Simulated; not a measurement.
# TlBiH6: what a guessed cell relaxes into, part 2 of 2

The task: take a trial cell of TlBiH6 to zero force and stress.

DFT PBE, scalar-relativistic, plane waves, PAW.

## Step 4: Relaxation on the finer mesh

The end of the coarse run is made exact in the group found at a tolerance of 0.06 Å and reduced to its primitive cell.

Contents of input.yaml:

```yaml
crystal:
  lattice:
    - [-2.0556700872, 2.4786859447, 3.9506268111]
    - [2.0556700872, -2.4786859447, 3.9506268111]
    - [2.0556700872, 2.4786859447, -3.9506268111]
  atoms:
    - { symbol: Tl, position: [0.5, 0.5, 0.0] }
    - { symbol: Bi, position: [0.0, 0.0, 0.0] }
    - { symbol: H, position: [0.0, 0.0, 0.5] }
    - { symbol: H, position: [0.0, 0.5, 0.0] }
    - { symbol: H, position: [0.5, 0.5, 0.5] }
    - { symbol: H, position: [0.5, 0.0, 0.0] }
    - { symbol: H, position: [0.236578659, 0.736578659, 0.5] }
    - { symbol: H, position: [0.763421341, 0.263421341, 0.5] }
basis:
  ecutwfc: 420
kpoints:
  mp_grid: { grid: [12, 12, 12] }
hamiltonian:
  xc: pbe
scf:
  occupations: { method: gaussian, width: 0.1 }
output:
  forces: true
  stress: true
  eigenvalues: true
relax:
  adjacent_minimum: "off"
  f_tol: 0.01
  max_steps: 80
  cell: { stress_tol: 0.05 }
```

Command:

```
$ dft run input.yaml --threads 1 --pin off --max-ram 2560MiB --backend cpu --events-out ev --progress --plain --runs-dir out
```

The log of the run:

```text
Warning: RAYON_NUM_THREADS=1 ignored (pool sized by the plan → 1); use --threads N
Engine: dft, x86_64-unknown-linux-gnu
Pseudopotentials: kind: paw
Pseudopotential: Tl, paw, valence charge 13, recommended cutoff 420 eV (normal), Tl.paw
Pseudopotential: Bi, paw, valence charge 15, recommended cutoff 420 eV (normal), Bi.paw
Pseudopotential: H, paw, valence charge 1, recommended cutoff 420 eV (normal), H.paw
Functional definition: PBE
  parameter kappa = 0.804
  parameter beta = 0.06672455060314922
  exchange = pbe_x(kappa = kappa, mu = beta*pi^2/3)
  correlation = pbe_c(beta = beta)
Crystal: 8 atoms, lattice volume = 80.519 Å³
Basis set: ecut = 420 eV, 1591 PW (Γ), exchange–correlation on 72×72×72 points (8 copies of the dense FFT grid, shifted against one another)
Bands: 25, of which v1, the nominal top of the filled ones, is band 17 counted from 1 (16 counted from 0)
Symmetry: 8 space group operations
Space group: Immm (ITA 71), of the structure as read, at distance tolerance 4.3e-5 Å
k-points: 280 of 1728
Non-local potential: Tl, projectors of the file, l = 0: 2, l = 1: 2, l = 2: 2, l = 3: 1
Non-local potential: Bi, projectors of the file, l = 0: 2, l = 1: 2, l = 2: 2, l = 3: 2
Non-local potential: H, projectors of the file, l = 0: 2, l = 1: 1
PAW form: soft (Blöchl's): semilocal exchange-correlation on the pseudo side does not see the compensation charge
PAW one-centre angular grid: Tl, 590 points (default); XC on 64 Gauss nodes
PAW one-centre angular grid: Bi, 590 points (default); XC on 64 Gauss nodes
PAW one-centre angular grid: H, 110 points (default); XC on 64 Gauss nodes
Initial density: superposition of atomic densities (neutral atoms: chi_scale 0, normalization atom), corrected by the library's trained network
Initial wavefunctions: pseudopotential atomic-orbital guess
Functional: x = pbe(κ = 0.804, μ = 0.2195149727645171), c = pbe(β = 0.06672455060314922)
SCF iter   1: F=—  HF=-23928.734589 eV  |F-HF|=—  |Δ(HF+E_count)|=         —  Δρ=2.37e-3  dr2=1.21e-2  ethr=1.77e-3  ⟨swp⟩=7.5  Hψ=37409  notcnv=0  defer=51
preconditioner: auto → Kerker (q_TF=auto, 2.363 Å⁻¹)  [metal: Δε(μ)=0.014 eV  Ē_g=16.597 eV  σ=0.100 eV  W_gap=0.08  n_scr=14 (ndim 8)  ℏωp=24.1 eV  f_vac=0.000  D(μ)=1.39/eV (n_scr^D=10)]
SCF iter   2: F=—  HF=-23928.732459 eV  |F-HF|=—  |Δ(HF+E_count)|=   2.13e-3  Δρ=1.59e-3  dr2=5.63e-3  ethr=3.55e-5  ⟨swp⟩=1.0  Hψ=9240  notcnv=0  defer=70
SCF iter   3: F=—  HF=-23928.731132 eV  |F-HF|=—  |Δ(HF+E_count)|=   1.33e-3  Δρ=5.26e-4  dr2=3.13e-4  ethr=1.66e-5  ⟨swp⟩=2.6  Hψ=10070  notcnv=0  defer=70
SCF iter   4: F=—  HF=-23928.731074 eV  |F-HF|=—  |Δ(HF+E_count)|=   5.84e-5  Δρ=1.71e-4  dr2=3.65e-5  ethr=9.21e-7  ⟨swp⟩=2.2  Hψ=10939  notcnv=0  defer=70
SCF iter   5: F=—  HF=-23928.731078 eV  |F-HF|=—  |Δ(HF+E_count)|=   4.13e-6  Δρ=5.20e-5  dr2=2.89e-6  ethr=1.07e-7  ⟨swp⟩=2.8  Hψ=10788  notcnv=0  defer=70
SCF iter   6: F=—  HF=-23928.731080 eV  |F-HF|=—  |Δ(HF+E_count)|=   1.50e-6  Δρ=1.65e-5  dr2=3.01e-7  ethr=8.50e-9  ⟨swp⟩=2.2  Hψ=8940  notcnv=0  defer=70
SCF iter   7: F=-23928.731080 eV  HF=-23928.731080 eV  |F-HF|=1.79e-9  |Δ(HF+E_count)|=   1.01e-8  Δρ=2.83e-6  dr2=7.32e-9  ethr=2.94e-10  ⟨swp⟩=9.5  Hψ=35429  notcnv=0
SCF 1 converged in 7 iterations: F = -23928.731080 eV  dr2 = 7.32e-9
relax step   1: F+E_penalty+E_count = -23928.73107961 eV  Δ(F+E_penalty+E_count) = +0.000e0 eV  max|allowed force component| = 1.240e-2 eV/Å  Δτ_max = 0.0000 Å  P = +0.092 GPa  Ω = 80.519 Å³  (7 SCF iters, dr2 threshold 1.00e-7 eV, accepted)
Crystal: 8 atoms, lattice volume = 80.821 Å³
Basis set: ecut = 420 eV, 1579 PW (Γ), exchange–correlation on 72×72×72 points (8 copies of the dense FFT grid, shifted against one another)
Initial density: handed on by an earlier stage of this run
Initial wavefunctions: those handed on with the density
iter 1 solved again at ethr=1.54e-6 eV; its pass at ethr=3.10e-3 eV (dr2=5.23e-4 eV) is discarded
SCF iter   1: F=—  HF=-23928.734853 eV  |F-HF|=—  |Δ(HF+E_count)|=         —  Δρ=6.79e-4  dr2=5.22e-4  ethr=1.54e-6  ⟨swp⟩=2.0  Hψ=46102  notcnv=0
preconditioner: auto → Kerker (q_TF=auto, 2.362 Å⁻¹)  [metal: Δε(μ)=0.025 eV  Ē_g=16.602 eV  σ=0.100 eV  W_gap=0.14  n_scr=14 (ndim 8)  ℏωp=24.1 eV  f_vac=0.000  D(μ)=1.31/eV (n_scr^D=10)]
SCF iter   2: F=—  HF=-23928.734785 eV  |F-HF|=—  |Δ(HF+E_count)|=   6.86e-5  Δρ=3.68e-4  dr2=1.65e-4  ethr=1.54e-6  ⟨swp⟩=1.0  Hψ=7000  notcnv=0
SCF iter   3: F=—  HF=-23928.734764 eV  |F-HF|=—  |Δ(HF+E_count)|=   2.09e-5  Δρ=8.38e-5  dr2=7.50e-6  ethr=4.85e-7  ⟨swp⟩=1.1  Hψ=7088  notcnv=0
SCF iter   4: F=-23928.734764 eV  HF=-23928.734764 eV  |F-HF|=3.37e-8  |Δ(HF+E_count)|=   1.60e-7  Δρ=1.73e-5  dr2=3.62e-7  ethr=2.35e-9  ⟨swp⟩=4.2  Hψ=33743  notcnv=0
SCF 2 converged in 4 iterations: F = -23928.734764 eV  dr2 = 3.62e-7
relax step   2: F+E_penalty+E_count = -23928.73476389 eV  Δ(F+E_penalty+E_count) = -3.684e-3 eV  max|allowed force component| = 2.552e-2 eV/Å  Δτ_max = 0.0150 Å  P = +0.016 GPa  Ω = 80.821 Å³  energy of the carried Pulay correction = -2.801e-4 eV  (4 SCF iters, dr2 threshold 8.00e-7 eV, accepted)
Crystal: 8 atoms, lattice volume = 80.975 Å³
Basis set: ecut = 420 eV, 1583 PW (Γ), exchange–correlation on 72×72×72 points (8 copies of the dense FFT grid, shifted against one another)
iter 1 solved again at ethr=1.47e-6 eV; its pass at ethr=3.10e-3 eV (dr2=4.99e-4 eV) is discarded
SCF iter   1: F=—  HF=-23928.735486 eV  |F-HF|=—  |Δ(HF+E_count)|=         —  Δρ=5.64e-4  dr2=4.48e-4  ethr=1.47e-6  ⟨swp⟩=2.1  Hψ=42000  notcnv=0
preconditioner: auto → Kerker (q_TF=auto, 2.361 Å⁻¹)  [metal: Δε(μ)=0.010 eV  Ē_g=16.590 eV  σ=0.100 eV  W_gap=0.06  n_scr=14 (ndim 8)  ℏωp=24.1 eV  f_vac=0.000  D(μ)=1.35/eV (n_scr^D=10)]
SCF iter   2: F=—  HF=-23928.735417 eV  |F-HF|=—  |Δ(HF+E_count)|=   6.88e-5  Δρ=3.09e-4  dr2=1.49e-4  ethr=1.32e-6  ⟨swp⟩=1.0  Hψ=7000  notcnv=0
SCF iter   3: F=—  HF=-23928.735395 eV  |F-HF|=—  |Δ(HF+E_count)|=   2.26e-5  Δρ=7.96e-5  dr2=6.87e-6  ethr=4.38e-7  ⟨swp⟩=1.2  Hψ=7307  notcnv=0
SCF iter   4: F=—  HF=-23928.735395 eV  |F-HF|=—  |Δ(HF+E_count)|=   2.63e-7  Δρ=1.50e-5  dr2=1.97e-7  ethr=2.02e-8  ⟨swp⟩=2.4  Hψ=9669  notcnv=0
SCF iter   5: F=-23928.735395 eV  HF=-23928.735395 eV  |F-HF|=8.59e-9  |Δ(HF+E_count)|=   9.54e-8  Δρ=4.51e-6  dr2=1.86e-8  ethr=4.84e-10  ⟨swp⟩=5.2  Hψ=28717  notcnv=0
SCF 3 converged in 5 iterations: F = -23928.735395 eV  dr2 = 1.86e-8
relax step   3: F+E_penalty+E_count = -23928.73539498 eV  Δ(F+E_penalty+E_count) = -6.311e-4 eV  max|allowed force component| = 1.042e-2 eV/Å  Δτ_max = 0.0188 Å  P = -0.072 GPa  Ω = 80.975 Å³  energy of the carried Pulay correction = -4.232e-4 eV  (5 SCF iters, dr2 threshold 1.65e-7 eV, accepted)
Crystal: 8 atoms, lattice volume = 80.784 Å³
Basis set: ecut = 420 eV, 1571 PW (Γ), exchange–correlation on 72×72×72 points (8 copies of the dense FFT grid, shifted against one another)
iter 1 solved again at ethr=6.72e-8 eV; its pass at ethr=3.10e-3 eV (dr2=2.29e-5 eV) is discarded
SCF iter   1: F=—  HF=-23928.735699 eV  |F-HF|=—  |Δ(HF+E_count)|=         —  Δρ=1.09e-4  dr2=1.15e-5  ethr=6.72e-8  ⟨swp⟩=3.0  Hψ=41334  notcnv=0
preconditioner: auto → Kerker (q_TF=auto, 2.362 Å⁻¹)  [metal: Δε(μ)=0.013 eV  Ē_g=16.601 eV  σ=0.100 eV  W_gap=0.08  n_scr=14 (ndim 8)  ℏωp=24.1 eV  f_vac=0.000  D(μ)=1.31/eV (n_scr^D=10)]
SCF iter   2: F=—  HF=-23928.735698 eV  |F-HF|=—  |Δ(HF+E_count)|=   1.25e-6  Δρ=6.57e-5  dr2=4.36e-6  ethr=3.38e-8  ⟨swp⟩=1.0  Hψ=7000  notcnv=0
SCF iter   3: F=—  HF=-23928.735697 eV  |F-HF|=—  |Δ(HF+E_count)|=   5.49e-7  Δρ=1.24e-5  dr2=1.84e-7  ethr=1.28e-8  ⟨swp⟩=1.3  Hψ=7188  notcnv=0
SCF iter   4: F=-23928.735697 eV  HF=-23928.735697 eV  |F-HF|=2.49e-9  |Δ(HF+E_count)|=   2.70e-9  Δρ=2.65e-6  dr2=9.86e-9  ethr=1.24e-10  ⟨swp⟩=6.0  Hψ=28366  notcnv=0
SCF 4 converged in 4 iterations: F = -23928.735697 eV  dr2 = 9.86e-9
relax step   4: F+E_penalty+E_count = -23928.73569749 eV  Δ(F+E_penalty+E_count) = -3.025e-4 eV  max|allowed force component| = 1.136e-3 eV/Å  Δτ_max = 0.0058 Å  P = +0.061 GPa  Ω = 80.784 Å³  energy of the carried Pulay correction = -2.463e-4 eV  (4 SCF iters, dr2 threshold 4.22e-8 eV, accepted)
Crystal: 8 atoms, lattice volume = 80.867 Å³
iter 1 solved again at ethr=3.25e-8 eV; its pass at ethr=3.10e-3 eV (dr2=1.10e-5 eV) is discarded
SCF iter   1: F=—  HF=-23928.735650 eV  |F-HF|=—  |Δ(HF+E_count)|=         —  Δρ=8.49e-5  dr2=9.16e-6  ethr=3.25e-8  ⟨swp⟩=3.0  Hψ=39148  notcnv=0
preconditioner: auto → Kerker (q_TF=auto, 2.361 Å⁻¹)  [metal: Δε(μ)=0.010 eV  Ē_g=16.598 eV  σ=0.100 eV  W_gap=0.06  n_scr=14 (ndim 8)  ℏωp=24.1 eV  f_vac=0.000  D(μ)=1.29/eV (n_scr^D=10)]
SCF iter   2: F=—  HF=-23928.735648 eV  |F-HF|=—  |Δ(HF+E_count)|=   1.82e-6  Δρ=4.18e-5  dr2=2.44e-6  ethr=2.69e-8  ⟨swp⟩=1.0  Hψ=7000  notcnv=0
SCF iter   3: F=—  HF=-23928.735648 eV  |F-HF|=—  |Δ(HF+E_count)|=   5.58e-7  Δρ=8.64e-6  dr2=7.83e-8  ethr=7.17e-9  ⟨swp⟩=1.2  Hψ=7116  notcnv=0
SCF iter   4: F=-23928.735648 eV  HF=-23928.735648 eV  |F-HF|=1.93e-10  |Δ(HF+E_count)|=  6.91e-11  Δρ=2.60e-6  dr2=6.23e-9  ethr=6.97e-11  ⟨swp⟩=5.6  Hψ=27326  notcnv=0
SCF 5 converged in 4 iterations: F = -23928.735648 eV  dr2 = 6.23e-9
relax step   5: F+E_penalty+E_count = -23928.73564760 eV  Δ(F+E_penalty+E_count) = +4.989e-5 eV  max|allowed force component| = 4.820e-5 eV/Å  Δτ_max = 0.0015 Å  P = -0.003 GPa  Ω = 80.867 Å³  energy of the carried Pulay correction = -3.229e-4 eV  (4 SCF iters, dr2 threshold 2.37e-8 eV, accepted)
Initial wavefunctions: pseudopotential atomic-orbital guess (no wavefunctions were taken with the density)
iter 1 solved again at ethr=8.42e-8 eV; its pass at ethr=3.10e-3 eV (dr2=2.86e-5 eV) is discarded
SCF iter   1: F=—  HF=-23928.736095 eV  |F-HF|=—  |Δ(HF+E_count)|=         —  Δρ=1.11e-4  dr2=4.23e-7  ethr=8.42e-8  ⟨swp⟩=3.1  Hψ=56765  notcnv=0
preconditioner: auto → Kerker (q_TF=auto, 2.361 Å⁻¹)  [metal: Δε(μ)=0.010 eV  Ē_g=16.597 eV  σ=0.100 eV  W_gap=0.06  n_scr=14 (ndim 8)  ℏωp=24.1 eV  f_vac=0.000  D(μ)=1.29/eV (n_scr^D=10)]
SCF iter   2: F=—  HF=-23928.736136 eV  |F-HF|=—  |Δ(HF+E_count)|=   4.13e-5  Δρ=5.69e-5  dr2=1.16e-7  ethr=1.24e-9  ⟨swp⟩=2.0  Hψ=9956  notcnv=0
SCF iter   3: F=—  HF=-23928.736152 eV  |F-HF|=—  |Δ(HF+E_count)|=   1.56e-5  Δρ=1.22e-6  dr2=5.30e-10  ethr=3.41e-10  ⟨swp⟩=2.0  Hψ=9744  notcnv=0
SCF iter   4: F=—  HF=-23928.736152 eV  |F-HF|=—  |Δ(HF+E_count)|=   1.54e-9  Δρ=4.41e-7  dr2=1.30e-10  ethr=1.00e-12  ⟨swp⟩=6.7  Hψ=32909  notcnv=0
SCF iter   5: F=-23928.736152 eV  HF=-23928.736152 eV  |F-HF|=1.82e-11  |Δ(HF+E_count)|=  5.20e-10  Δρ=1.02e-7  dr2=6.02e-12  ethr=1.00e-12  ⟨swp⟩=4.0  Hψ=21011  notcnv=0
SCF 6 converged in 5 iterations: F = -23928.736152 eV  dr2 = 6.02e-12
relax step   6: F+E_penalty+E_count = -23928.73615184 eV  Δ(F+E_penalty+E_count) = -5.042e-4 eV  max|allowed force component| = 1.166e-4 eV/Å  Δτ_max = 0.0000 Å  P = +0.000 GPa  Ω = 80.867 Å³  stress off target by 3.52e-2 GPa  SCF on the basis re-selected at this cell (its energy is not comparable with the rows above)  (5 SCF iters)
basis re-selected at this cell: Δ(F+E_penalty+E_count) = -5.042e-4 eV, ΔP = +0.003 GPa vs the last step (what re-selecting the basis moved, of the pressure what is left beyond the Pulay correction that the steps carried, after the strain that the cell walked since its last selection, with what the two solves' SCF thresholds leave and, on support functions, any second-order correction that the steps lacked; it is no measure of the basis error at this ecutwfc). This SCF's stress stands 3.52e-2 GPa from its target on what of the cell is left free (relax.cell.stress_tol is 5.00e-2 GPa) and its largest allowed force component is 1.17e-4 eV/Å (relax.f_tol is 1.00e-2 eV/Å): within both
SCF converged after 5 iterations
Free energy (F): -23928.736152 eV
Harris-Foulkes:  -23928.736152 eV  (|F-HF|=1.82e-11)
Internal energy: -23928.729684 eV  (E = F + TS)
E sigma→0 (E₀):  -23928.732918 eV
Entropy (-TS):   -0.006468 eV (-0.809 meV/atom)
Fermi energy:    8.675936 eV
--- Per-component energies (eV) ---
  E_band       = -123.504707
  E_kinetic    = 707.765598
  E_local      = -2492.611931  (includes V_loc(G=0)·N_el)
  E_nonlocal   = 885.667293
  E_hartree    = 844.843338
  E_xc         = -432.922011
  E_vxc        = -352.402271  (∫ρ·V_xc dr)
  E_paw        = -20829.492777  (= ΣΔE_a)
  E_vpaw       = -561.604133  (= ΣTr[D̂ρ^β])
  E_aug_tail   = -0.005959  (compensation charges beyond the density's cutoff)
  E_ewald      = -2611.973235
  E_smearing   = -0.006468  (= −TS)
  E_closure    = -0.000000  (closes the sum)
  Σ components = -23928.736152   (vs F -23928.736152, Δ=0.00e0)
--- Forces (eV/Å), atoms counted from 1 ---
  atom   1  Tl    -0.00000000    -0.00000000     0.00000000
  atom   2  Bi     0.00000000    -0.00000000    -0.00000000
  atom   3  H      0.00000000    -0.00000000     0.00000000
  atom   4  H     -0.00000000    -0.00000000     0.00000000
  atom   5  H      0.00000000    -0.00000000     0.00000000
  atom   6  H      0.00000000     0.00000000     0.00000000
  atom   7  H     -0.00000000    -0.00000000    -0.00011658
  atom   8  H      0.00000000     0.00000000     0.00011658
  max |Σ_I F_I| component: 1.36e-20 eV/Å
--- Stress (GPa, compression-positive) ---
        0.030492       0.000000       0.000000
        0.000000       0.005398      -0.000000
        0.000000      -0.000000      -0.035201
  P = ⅓ Tr σ = 0.0002 GPa (0.002 kbar)
--- Band table (eV; the first three rows and the last of 280) ---
  k-point 0: bands = ["-14.5831", "-14.5651", "-14.5562", "-14.5519", "-14.5501", "-4.2703", "-2.7287", "-2.7222", "-2.7091", "-2.6819", "-2.6607", "2.4876", "5.3716", "5.4366", "6.0303", "6.5472", "7.3331", "8.1033", "8.2250", "9.7285", "10.2129", "12.7434", "13.6109", "13.7767", "14.2743"]
  k-point 1: bands = ["-14.5824", "-14.5648", "-14.5563", "-14.5522", "-14.5487", "-4.1814", "-2.7284", "-2.7217", "-2.7145", "-2.6788", "-2.6643", "2.2981", "4.6111", "5.7593", "6.0863", "6.9109", "6.9428", "8.2439", "8.6617", "9.3526", "10.6233", "12.4359", "13.4525", "14.1102", "15.0699"]
  k-point 2: bands = ["-14.5808", "-14.5642", "-14.5568", "-14.5530", "-14.5449", "-3.9374", "-2.7404", "-2.7303", "-2.6932", "-2.6701", "-2.6662", "1.8912", "3.9604", "5.5016", "5.5087", "6.8489", "7.6225", "7.9108", "9.3941", "9.5815", "11.6832", "12.0788", "13.8477", "14.3541", "15.8349"]
  k-point 279: bands = ["-14.5823", "-14.5572", "-14.5544", "-14.5514", "-14.5469", "-3.4157", "-2.7379", "-2.6893", "-2.6178", "-2.5988", "-1.9982", "-0.5952", "3.0866", "3.2080", "5.0401", "6.0444", "9.6172", "10.7109", "11.4912", "12.1280", "13.8105", "15.5645", "15.5890", "16.1581", "17.6219"]
--- Relaxed structure (5 steps of the walk, 5 accepted, 1 SCFs on fresh bases) ---
  F+E_penalty+E_count = -23928.73615184 eV   max|allowed force component| = 1.166e-4 eV/Å   (the final SCF, on the basis selected at the relaxed cell)
  cell:  # Å, volume = 80.8670 Å³
    - [-2.095704646455041, 2.4635499177291367, 3.915793157658204]
    - [2.095704646455041, -2.4635499177291367, 3.915793157658204]
    - [2.095704646455041, 2.4635499177291367, -3.915793157658204]
  atoms:
    - { symbol: Tl, position: [0.5, 0.5, -1.0338532746677279e-34] }
    - { symbol: Bi, position: [1.8372093991264817e-35, 3.473068238726398e-34, 3.656789178639046e-34] }
    - { symbol: H, position: [5.551115123125783e-17, 0.0, 0.5] }
    - { symbol: H, position: [-5.551115123125783e-17, 0.5, -5.551115123125783e-17] }
    - { symbol: H, position: [0.5, 0.5, 0.5] }
    - { symbol: H, position: [0.5, 0.0, 5.551115123125783e-17] }
    - { symbol: H, position: [0.2361299926827618, 0.7361299926827618, 0.5] }
    - { symbol: H, position: [0.7638700073172384, 0.26387000731723825, 0.5000000000000002] }
```

Wall time 93 s (1 thread of Intel Xeon 6975P-C (Granite Rapids), shared host); peak memory 0.76 GiB.

The steps of the relaxation:

```csv
step,E - E(step 1) (eV/cell),largest force component (eV/Å),pressure (GPa),volume (Å³)
1,0.0000,0.0124,0.09,80.52
2,-0.0037,0.0255,0.02,80.82
3,-0.0043,0.0104,-0.07,80.98
4,-0.0046,0.0011,0.06,80.78
5,-0.0046,0.0000,0.00,80.87
6,-0.0051,0.0001,0.00,80.87
```

Step 1 is the start. Step 6 repeats the geometry before it on a plane-wave basis chosen anew for that cell, so its energy need not be comparable with the rows above.

Lengths and angles in the start's conventional setting:

|  | before | after | change |
| --- | --- | --- | --- |
| a (Å) | 4.111 | 4.191 | +1.9 % |
| b (Å) | 4.957 | 4.927 | -0.6 % |
| c (Å) | 7.901 | 7.832 | -0.9 % |
| volume (Å³/atom) | 10.06 | 10.11 | +0.4 % |
| shortest distance (Å) | 1.614 | 1.621 | +0.4 % |
| space group (0.01 Å) | Immm | Immm | same |

Forces and stress were held to the start's 8 operations: a distortion of lower symmetry was not tested.

## Step 5: Changing settings: occupations.method tetrahedron_uncorrected, width left out

Contents of input.yaml:

```yaml
crystal:
  lattice:
    - [-2.0957046465, 2.4635499177, 3.9157931577]
    - [2.0957046465, -2.4635499177, 3.9157931577]
    - [2.0957046465, 2.4635499177, -3.9157931577]
  atoms:
    - { symbol: Tl, position: [0.5, 0.5, 0.0] }
    - { symbol: Bi, position: [0.0, 0.0, 0.0] }
    - { symbol: H, position: [0.0, 0.0, 0.5] }
    - { symbol: H, position: [0.0, 0.5, 0.0] }
    - { symbol: H, position: [0.5, 0.5, 0.5] }
    - { symbol: H, position: [0.5, 0.0, 0.0] }
    - { symbol: H, position: [0.2361299927, 0.7361299927, 0.5] }
    - { symbol: H, position: [0.7638700073, 0.2638700073, 0.5] }
basis:
  ecutwfc: 420
kpoints:
  mp_grid: { grid: [12, 12, 12] }
hamiltonian:
  xc: pbe
scf:
  occupations: { method: tetrahedron_uncorrected }
output:
  forces: true
  eigenvalues: true
  stress: true
```

Command:

```
$ dft run input.yaml --threads 1 --pin off --max-ram 2560MiB --backend cpu --events-out ev --progress --plain --runs-dir out
```

The log of the run (excerpt; [...] marks lines left out):

```text
Warning: RAYON_NUM_THREADS=1 ignored (pool sized by the plan → 1); use --threads N
[...]
[... 5 set-up lines as earlier in the session ...]
[...]
Crystal: 8 atoms, lattice volume = 80.867 Å³
Basis set: ecut = 420 eV, 1579 PW (Γ), exchange–correlation on 72×72×72 points (8 copies of the dense FFT grid, shifted against one another)
Bands: 25, of which v1, the nominal top of the filled ones, is band 17 counted from 1 (16 counted from 0)
[... 2 set-up lines as earlier in the session ...]
k-points: 280 of 1728
[...]
SCF converged after 7 iterations
Free energy (F): -23928.667494 eV
[...]
E sigma→0 (E₀):  -23928.667494 eV
Entropy (-TS):   -0.000010 eV (-0.001 meV/atom)
Fermi energy:    8.692667 eV
[...]
--- Forces (eV/Å), atoms counted from 1 ---
  atom   1  Tl     0.00000000     0.00000000     0.00000000
  atom   2  Bi     0.00000000     0.00000000    -0.00000000
  atom   3  H      0.00000000    -0.00000000     0.00000000
  atom   4  H      0.00000000     0.00000000    -0.00000000
  atom   5  H      0.00000000    -0.00000000    -0.00000000
  atom   6  H      0.00000000    -0.00000000     0.00000000
  atom   7  H     -0.00000000     0.00000000    -0.00594643
  atom   8  H      0.00000000     0.00000000     0.00594643
[...]
--- Stress (GPa, compression-positive) ---
        0.305279       0.000000       0.000000
        0.000000      -0.188466      -0.000000
        0.000000      -0.000000       0.421512
  P = ⅓ Tr σ = 0.1794 GPa (1.794 kbar)
--- Band table (eV; the first three rows and the last of 280) ---
[... band rows left out ...]
[...]
```

Run time: 16 s. Hardware: 1 thread of Intel Xeon 6975P-C (Granite Rapids), shared host; peak memory 0.71 GiB.

```csv
run,ending,energy change,pressure (GPa),gap (eV),force (eV/Å),cycles,time
step 4,converged,0,0.0,0.00,0.00,-,93 s
variant,converged,+8.2 meV/atom (σ→0),0.2,0.00,0.01,7,16 s
```

Changing the smearing moves the energy by +8.2 meV/atom (σ→0 values).

## Step 6: Results

This closing draws on all 2 parts. Changes of volume or cell count from the first structure of part 1.

```
                                                              quantity                                                                      value
                                symmetry at the end (tolerance 0.05 Å)                                                  space group Immm (No. 71)
                                                     conventional cell  a = 4.191 Å, b = 4.927 Å, c = 7.832 Å, α = 90.00°, β = 90.00°, γ = 90.00°
                                                                volume                                                              10.11 Å³/atom
energy over the elements (uncorrected; H, N, O, F and Cl as molecules)                                                              +0.90 eV/atom
                                                       gap on the mesh                                                               none (metal)
```

The space group Immm (No. 71) is kept, and the volume per atom shrinks by 25.1 % from the first guess. The formation energy is positive, so the separate elements lie lower. No finished test with a distortion of lower symmetry is shown, so the end may be a saddle point. Spin-orbit coupling is left out for Bi, Tl.
